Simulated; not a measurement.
C₂H₂AlIO, SMILES IC1=[CH][AlH][O]1: vertical energies of changing the electron count, run with an electronic-structure code through its Python package.

Script `ip_c2h2alio.py`:
```python
import dft as az

SETTINGS = {
    "basis": "def2-SVPD",
    "xc": "r2scan0",
}


def single_point(molecule, charge=0, unpaired=0):
    calc = molecule.calculation().basis(gaussian=SETTINGS["basis"]).functional(SETTINGS["xc"])
    if charge:
        calc = calc.charge(charge)
    if unpaired:
        calc = calc.spin("collinear", total=unpaired)
    report = calc.run().report
    if report["published_state_doubts"]:
        print("  doubts:", report["published_state_doubts"])
    return report["free_energy_ev"]

GEOMETRY = """
I    -1.67350   -2.52780    0.75920
C    -0.68820   -0.77280    0.10060
C     0.43290   -0.18480    0.54810
Al    0.54090    1.18900   -0.66120
O    -0.94750    0.15360   -0.97500
H     1.15050   -0.41200    1.36180
H     1.24640    2.48700   -1.17920
"""


def main() -> None:
    mol = az.Crystal.molecule()
    for line in GEOMETRY.strip().splitlines():
        symbol, *xyz = line.split()
        mol = mol.atom(symbol, [float(v) for v in xyz])

    parent = single_point(mol, 0, 0)
    cation = single_point(mol, 1, 1)
    print(f"E(N)   = {parent:.5f} eV")
    print(f"E(N-1) = {cation:.5f} eV  (1 unpaired)")
    print(f"vertical ionisation energy {cation - parent:.3f} eV")
    anion = single_point(mol, -1, 1)
    print(f"E(N+1) = {anion:.5f} eV  (1 unpaired)")
    print(f"vertical electron affinity {parent - anion:.3f} eV" + ("" if anion < parent else " (unbound in this basis)"))
    print(f"fundamental gap IP - EA = {cation + anion - 2 * parent:.3f} eV")


if __name__ == "__main__":
    main()
```

What does it cost to change the electron count at this fixed geometry?

At this unrelaxed geometry removing an electron costs 8.10 eV and adding one releases 0.57 eV.

What the script printed:

```console
$ python ip_c2h2alio.py
E(N)   = -18842.93516 eV
E(N-1) = -18834.83956 eV  (1 unpaired)
vertical ionisation energy 8.096 eV
E(N+1) = -18843.50897 eV  (1 unpaired)
vertical electron affinity 0.574 eV
fundamental gap IP - EA = 7.522 eV
```

What to keep in mind:
- The settings weren't tested for convergence.
- The geometry is a force-field or estimated start, not a minimum of this method, and the basis set is short of its limit. All parts are taken at fixed geometry, without zero-point energy. At an unrelaxed start these energies can be a whole eV from those at the minimum, and a small affinity can change sign.
- def2 sets replace the cores of elements past krypton by effective core potentials.
- The whole script took 2.5 min on 1 thread of Arm Neoverse V1, with other jobs on the host, peak memory 0.79 GiB.
